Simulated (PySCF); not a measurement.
# 2-isopropyliminopropane: runs on many settings, part 2 of 3

PySCF 2.14.0. Atoms count from 0. The steps go on from the part before.

### 4 Spin-spin couplings: PBE0/pcseg-1

The job: settings as JSON, then the geometry in Å.

```
{"job": {"kind": "j", "xc": "PBE0", "basis": "pcseg-1"}, "charge": 0, "multiplicity": 1}
C      2.272621     1.124025     0.594943
C      1.215172     0.198539     0.075434
C      1.722346    -0.995930    -0.701029
N      0.015948     0.482313     0.325127
C     -1.102866    -0.300526    -0.130516
C     -1.674587     0.366791    -1.384424
C     -2.145117    -0.318033     0.987396
H      2.852841     1.525484    -0.234812
H      1.814402     1.941366     1.143183
H      2.951420     0.581603     1.251528
H      1.444991    -1.917935    -0.190522
H      1.280498    -1.019057    -1.695960
H      2.803760    -0.961142    -0.795271
H     -0.825467    -1.339296    -0.376606
H     -2.561778    -0.163150    -1.722046
H     -0.939301     0.367498    -2.186571
H     -1.938731     1.396649    -1.158621
H     -2.415508     0.700908     1.249860
H     -1.740754    -0.806188     1.870922
H     -3.035040    -0.853240     0.665250
```

Level: PBE0/pcseg-1 indirect spin-spin coupling, non-relativistic, gas phase.

What it wrote:

```text
coarse grid: 15640 points
cycle   1  E = -290.6889335891  dE =  6.230e-01  |g| = 4.760e-01  |ddm| = 4.132e+00
cycle   2  E = -290.6512307258  dE =  3.770e-02  |g| = 6.405e-01  |ddm| = 1.286e+00
cycle   3  E = -290.7453130257  dE = -9.408e-02  |g| = 1.477e-01  |ddm| = 8.006e-01
cycle   4  E = -290.7500823052  dE = -4.769e-03  |g| = 3.014e-02  |ddm| = 1.456e-01
cycle   5  E = -290.7502897274  dE = -2.074e-04  |g| = 3.834e-03  |ddm| = 3.678e-02
cycle   6  E = -290.7502927096  dE = -2.982e-06  |g| = 1.647e-03  |ddm| = 6.741e-03
final grid: 148080 points
cycle   7  E = -290.7929475334  dE = -5.125e-05  |g| = 9.164e-03  |ddm| = 3.674e-02
cycle   8  E = -290.7929418994  dE =  5.634e-06  |g| = 1.038e-02  |ddm| = 1.883e-02
cycle   9  E = -290.7929696222  dE = -2.772e-05  |g| = 1.446e-03  |ddm| = 1.084e-02
cycle  10  E = -290.7929700902  dE = -4.680e-07  |g| = 3.397e-04  |ddm| = 1.603e-03
cycle  11  E = -290.7929701125  dE = -2.224e-08  |g| = 1.015e-04  |ddm| = 3.726e-04
cycle  12  E = -290.7929701148  dE = -2.321e-09  |g| = 2.538e-05  |ddm| = 1.416e-04
cycle  13  E = -290.7929701149  dE = -1.510e-10  |g| = 3.139e-06  |ddm| = 3.611e-05
converged SCF energy = -290.7929701149

Indirect spin-spin couplings (Hz)
  i      j    bonds     total        FC       PSO       DSO        SD
  0 C    1 C    1     62.124    63.327    -1.444     0.242         -
  0 C    2 C    2      8.593     8.808    -0.207    -0.009         -
  0 C    3 N    2    -10.682   -10.977     0.323     0.005    -0.033
  0 C    4 C    3      7.459     7.513     0.018    -0.073         -
  0 C    5 C    4     -1.060    -1.054     0.037    -0.043         -
  0 C    6 C    4     -0.643    -0.637     0.038    -0.045         -
  0 C    7 H    1    133.556   131.939     0.920     0.697         -
  0 C    8 H    1    140.997   139.682     0.622     0.693         -
  0 C    9 H    1    133.818   132.203     0.919     0.696         -
  0 C   10 H    3      1.653     1.774     0.181    -0.302         -
  0 C   11 H    3      2.108     2.237     0.195    -0.323         -
  0 C   12 H    3      2.629     2.530    -0.046     0.145         -
  0 C   13 H    4     -0.313    -0.217     0.182    -0.277         -
  1 C    2 C    1     47.465    48.446    -1.232     0.251         -
  1 C    3 N    1    -19.919   -25.251     7.494    -0.101    -2.062
  1 C    4 C    2     -3.893    -3.458    -0.414    -0.021         -
  1 C    5 C    3      4.661     4.623     0.064    -0.026         -
  1 C    6 C    3      5.714     5.638     0.144    -0.067         -
  1 C    7 H    2     -6.806    -6.750    -0.056    -0.001         -
  1 C    8 H    2     -4.786    -4.453    -0.273    -0.059         -
  1 C    9 H    2     -6.801    -6.732    -0.065    -0.004         -
  1 C   10 H    2     -6.509    -6.563     0.032     0.022         -
  1 C   11 H    2     -6.062    -6.055    -0.027     0.019         -
  1 C   12 H    2     -2.722    -2.429    -0.287    -0.006         -
  1 C   13 H    3      6.169     6.515    -0.458     0.112         -
  1 C   14 H    4      0.997     1.118     0.207    -0.329         -
  1 C   15 H    4     -0.358    -0.379    -0.116     0.137         -
  1 C   16 H    4     -0.342    -0.316     0.159    -0.185         -
  1 C   17 H    4     -0.326    -0.266     0.223    -0.283         -
  1 C   18 H    4     -0.368    -0.346     0.080    -0.103         -
  1 C   19 H    4      1.570     1.677     0.245    -0.352         -
  2 C    3 N    2      3.035     2.548     0.528     0.017    -0.057
  2 C    4 C    3      6.244     6.327    -0.116     0.033         -
  2 C    5 C    4     -0.707    -0.718     0.018    -0.007         -
  2 C    6 C    4     -0.325    -0.314     0.030    -0.041         -
  2 C    7 H    3      1.103     1.095     0.022    -0.014         -
  2 C    8 H    3      5.957     6.133     0.279    -0.454         -
  2 C    9 H    3      1.176     1.168     0.017    -0.009         -
  2 C   10 H    1    134.399   132.739     0.935     0.725         -
  2 C   11 H    1    135.653   134.001     0.917     0.735         -
  2 C   12 H    1    138.400   136.821     0.877     0.702         -
  2 C   14 H    5     -0.295    -0.249     0.121    -0.167         -
  2 C   19 H    5     -0.186    -0.125     0.129    -0.190         -
  3 N    4 C    1     -5.519    -5.843     0.916    -0.120    -0.472
  3 N    5 C    2     -0.440    -0.638     0.089    -0.017     0.126
  3 N    6 C    2     -5.272    -5.381     0.105    -0.019     0.023
  3 N    7 H    3     -3.875    -4.131     0.100     0.136     0.019
  3 N    8 H    3     -1.803    -2.038     0.301    -0.088     0.022
  3 N    9 H    3     -3.790    -4.055     0.106     0.138     0.021
  3 N   10 H    3     -2.413    -2.568     0.112     0.049    -0.005
  3 N   11 H    3     -2.154    -2.336     0.131     0.042     0.009
  3 N   12 H    3     -0.588    -0.905     0.085     0.203     0.029
  3 N   13 H    2      1.121     1.023     0.077     0.036    -0.015
  3 N   14 H    3     -3.628    -3.705    -0.065     0.162    -0.020
  3 N   15 H    3     -0.628    -0.607    -0.060    -0.042     0.081
  3 N   16 H    3     -0.867    -0.886     0.046    -0.083     0.057
  3 N   17 H    3     -1.044    -1.118     0.198    -0.085    -0.040
  3 N   18 H    3     -0.827    -0.850     0.015    -0.061     0.070
  3 N   19 H    3     -6.172    -6.309    -0.002     0.158    -0.019
  4 C    5 C    1     47.501    47.668    -0.401     0.234         -
  4 C    6 C    1     51.695    51.883    -0.418     0.230         -
  4 C    7 H    4     -0.636    -0.529     0.163    -0.270         -
  4 C    8 H    4     -0.281    -0.179     0.115    -0.218         -
  4 C    9 H    4     -0.745    -0.634     0.160    -0.271         -
  4 C   10 H    4     -0.631    -0.689    -0.125     0.183         -
  4 C   11 H    4     -0.602    -0.694    -0.137     0.229         -
  4 C   12 H    4      1.372     1.495     0.173    -0.297         -
  4 C   13 H    1    139.324   137.850     0.241     1.233         -
  4 C   14 H    2     -1.105    -1.165     0.098    -0.038         -
  4 C   15 H    2     -3.009    -3.041     0.061    -0.029         -
  4 C   16 H    2     -4.003    -4.065     0.083    -0.022         -
  4 C   17 H    2     -4.376    -4.435     0.092    -0.032         -
  4 C   18 H    2     -3.494    -3.521     0.071    -0.044         -
  4 C   19 H    2     -0.558    -0.611     0.099    -0.046         -
  5 C    6 C    2     -1.168    -1.017    -0.156     0.005         -
  5 C    7 H    5      2.242     2.267     0.083    -0.108         -
  5 C    9 H    5      1.930     2.005     0.179    -0.253         -
  5 C   10 H    5      1.179     1.204     0.099    -0.124         -
  5 C   11 H    5      1.208     1.150    -0.130     0.189         -
  5 C   13 H    2     -1.573    -1.562     0.063    -0.074         -
  5 C   14 H    1    133.258   131.725     0.833     0.700         -
  5 C   15 H    1    133.879   132.328     0.819     0.732         -
  5 C   16 H    1    136.234   134.828     0.676     0.731         -
  5 C   17 H    3      2.603     2.578     0.009     0.016         -
  5 C   18 H    3      9.023     9.176     0.296    -0.449         -
  5 C   19 H    3      1.874     1.837     0.018     0.019         -
  6 C    7 H    5      0.650     0.721     0.169    -0.240         -
  6 C    9 H    5      0.721     0.766     0.115    -0.160         -
  6 C   10 H    5      0.842     0.846     0.036    -0.039         -
  6 C   11 H    5      0.285     0.329     0.135    -0.179         -
  6 C   12 H    5     -0.205    -0.124     0.188    -0.270         -
  6 C   13 H    2      0.100     0.135     0.052    -0.087         -
  6 C   14 H    3      1.679     1.653     0.010     0.016         -
  6 C   15 H    3      8.588     8.748     0.285    -0.445         -
  6 C   16 H    3      2.605     2.595    -0.006     0.015         -
  6 C   17 H    1    137.153   135.758     0.674     0.722         -
  6 C   18 H    1    135.471   133.970     0.801     0.700         -
  6 C   19 H    1    130.835   129.254     0.888     0.693         -
  7 H    8 H    2    -12.419   -11.839     2.039    -2.619         -
  7 H    9 H    2    -16.021   -15.575     2.084    -2.531         -
  7 H   10 H    4     -1.166    -0.650     1.066    -1.582         -
  7 H   11 H    4     -1.508    -1.339     0.280    -0.449         -
  7 H   12 H    4      0.230    -0.117    -0.704     1.051         -
  7 H   14 H    6      0.535     0.820     0.582    -0.867         -
  7 H   16 H    6     -0.217    -0.099     0.180    -0.298         -
  7 H   17 H    6     -0.295    -0.045     0.479    -0.729         -
  7 H   18 H    6     -0.386    -0.086     0.579    -0.879         -
  7 H   19 H    6     -0.251     0.075     0.680    -1.006         -
  8 H    9 H    2    -12.344   -11.758     2.045    -2.631         -
  8 H   10 H    4     -0.232     0.314     1.085    -1.631         -
  8 H   12 H    4      0.562     1.093     1.114    -1.646         -
  8 H   13 H    5     -0.457    -0.030     0.805    -1.231         -
  8 H   14 H    6     -0.262     0.038     0.637    -0.937         -
  8 H   15 H    6     -0.163    -0.006     0.279    -0.437         -
  8 H   19 H    6     -0.238     0.032     0.574    -0.844         -
  9 H   10 H    4     -1.482    -1.358     0.189    -0.313         -
  9 H   11 H    4     -1.110    -0.584     1.079    -1.605         -
  9 H   13 H    5      0.436     0.722     0.518    -0.804         -
  9 H   15 H    6     -0.414    -0.124     0.562    -0.852         -
  9 H   16 H    6     -0.416    -0.107     0.604    -0.914         -
  9 H   17 H    6     -0.258    -0.043     0.405    -0.620         -
  9 H   18 H    6     -0.162    -0.081     0.087    -0.168         -
 10 H   11 H    2    -16.993   -16.593     1.910    -2.309         -
 10 H   12 H    2    -12.977   -12.473     1.997    -2.500         -
 10 H   13 H    5      0.426    -0.344    -1.718     2.488         -
 10 H   14 H    6      0.378     0.559     0.408    -0.590         -
 10 H   15 H    6     -0.208    -0.119     0.169    -0.257         -
 10 H   16 H    6     -0.281     0.074     0.766    -1.120         -
 10 H   17 H    6     -0.336    -0.058     0.579    -0.858         -
 11 H   12 H    2    -12.363   -11.848     1.983    -2.498         -
 11 H   13 H    5      0.855     0.281    -1.248     1.823         -
 11 H   14 H    6      0.169     0.221     0.067    -0.119         -
 11 H   15 H    6      0.558    -0.113    -1.594     2.265         -
 11 H   16 H    6     -0.256    -0.078     0.317    -0.495         -
 11 H   17 H    6     -0.161     0.143     0.659    -0.963         -
 11 H   18 H    6     -0.265    -0.047     0.474    -0.692         -
 12 H   13 H    5     -0.511    -0.197     0.670    -0.983         -
 12 H   14 H    6     -0.280     0.056     0.720    -1.057         -
 12 H   15 H    6     -0.158    -0.008     0.279    -0.429         -
 12 H   16 H    6     -0.339     0.014     0.700    -1.053         -
 12 H   17 H    6     -0.151     0.220     0.729    -1.099         -
 12 H   18 H    6     -0.258     0.008     0.509    -0.775         -
 12 H   19 H    6     -0.276     0.058     0.702    -1.036         -
 13 H   14 H    3      1.189     1.211     0.153    -0.176         -
 13 H   15 H    3      2.558     2.562     0.089    -0.093         -
 13 H   16 H    3      8.745     9.658     1.749    -2.662         -
 13 H   17 H    3      8.191     9.109     1.760    -2.678         -
 13 H   18 H    3      2.688     2.701     0.122    -0.135         -
 13 H   19 H    3      0.834     0.862     0.164    -0.192         -
 14 H   15 H    2    -11.846   -11.319     1.970    -2.497         -
 14 H   16 H    2    -12.160   -11.614     1.975    -2.520         -
 14 H   17 H    4     -0.457    -0.273     0.372    -0.555         -
 14 H   18 H    4     -0.457     0.037     1.038    -1.531         -
 14 H   19 H    4      0.262    -0.150    -0.903     1.315         -
 15 H   16 H    2    -12.423   -11.948     1.883    -2.357         -
 15 H   17 H    4     -0.795    -0.298     1.057    -1.554         -
 15 H   18 H    4      2.067     2.620     1.256    -1.809         -
 15 H   19 H    4     -0.454     0.034     1.016    -1.504         -
 16 H   17 H    4      0.198    -0.252    -0.924     1.374         -
 16 H   18 H    4     -0.811    -0.310     1.076    -1.577         -
 16 H   19 H    4     -0.449    -0.266     0.366    -0.549         -
 17 H   18 H    2    -12.675   -12.176     1.950    -2.449         -
 17 H   19 H    2    -11.876   -11.325     2.005    -2.557         -
 18 H   19 H    2    -11.885   -11.337     2.037    -2.585         -
```

Wall time 42 s (1 thread of Arm Neoverse V1, shared host); peak memory 0.91 GiB.

This basis has no tight s functions, so the Fermi-contact terms are rough.

A choice of the couplings up to four bonds, sorted by the number of bonds, with means over like pairs; isotopes 13C, 1H, 15N:

```
   pair  bonds  J (Hz)  Fermi contact (Hz)  dihedral (°)
 C4–H13      1   139.3               137.8             –
 C2–H10      1   136.2               134.5             –
  C0–H7      1   136.1               134.6             –
 C5–H14      1   134.5               133.0             –
  C0–C1      1    62.1                63.3             –
  C4–C5      1    49.6                49.8             –
  C1–C2      1    47.5                48.4             –
  C1–N3      1   -19.9               -25.3             –
  N3–C4      1    -5.5                -5.8             –
H10–H11      2   -14.1               -13.6             –
  H7–H8      2   -13.6               -13.1             –
H14–H15      2   -12.1               -11.6             –
  C0–N3      2   -10.7               -11.0             –
  C0–C2      2     8.6                 8.8             –
  C1–H7      2    -6.1                -6.0             –
 C1–H10      2    -5.1                -5.0             –
  C1–C4      2    -3.9                -3.5             –
  C2–N3      2     3.0                 2.5             –
  C0–C4      3     7.5                 7.5           179
  C2–C4      3     6.2                 6.3            -1
 C1–H13      3     6.2                 6.5            22
  C1–C5      3     5.2                 5.1             –
 C5–H17      3     4.4                 4.4             –
H13–H14      3     4.0                 4.4             –
  N3–H7      3    -3.2                -3.4             –
  C2–H7      3     2.7                 2.8             –
 N3–H14      3    -2.2                -2.2             –
```

The spin-dipole term was solved for some atoms only; pairs without it lack that part.

Quadrupole couplings from the field gradients of the same density:

| atom | isotope | eQq/h (MHz) | η |
| --- | --- | --- | --- |
| N3 | 14N | -4.620 | 0.14 |

(Part 2 of 3 ends here.)
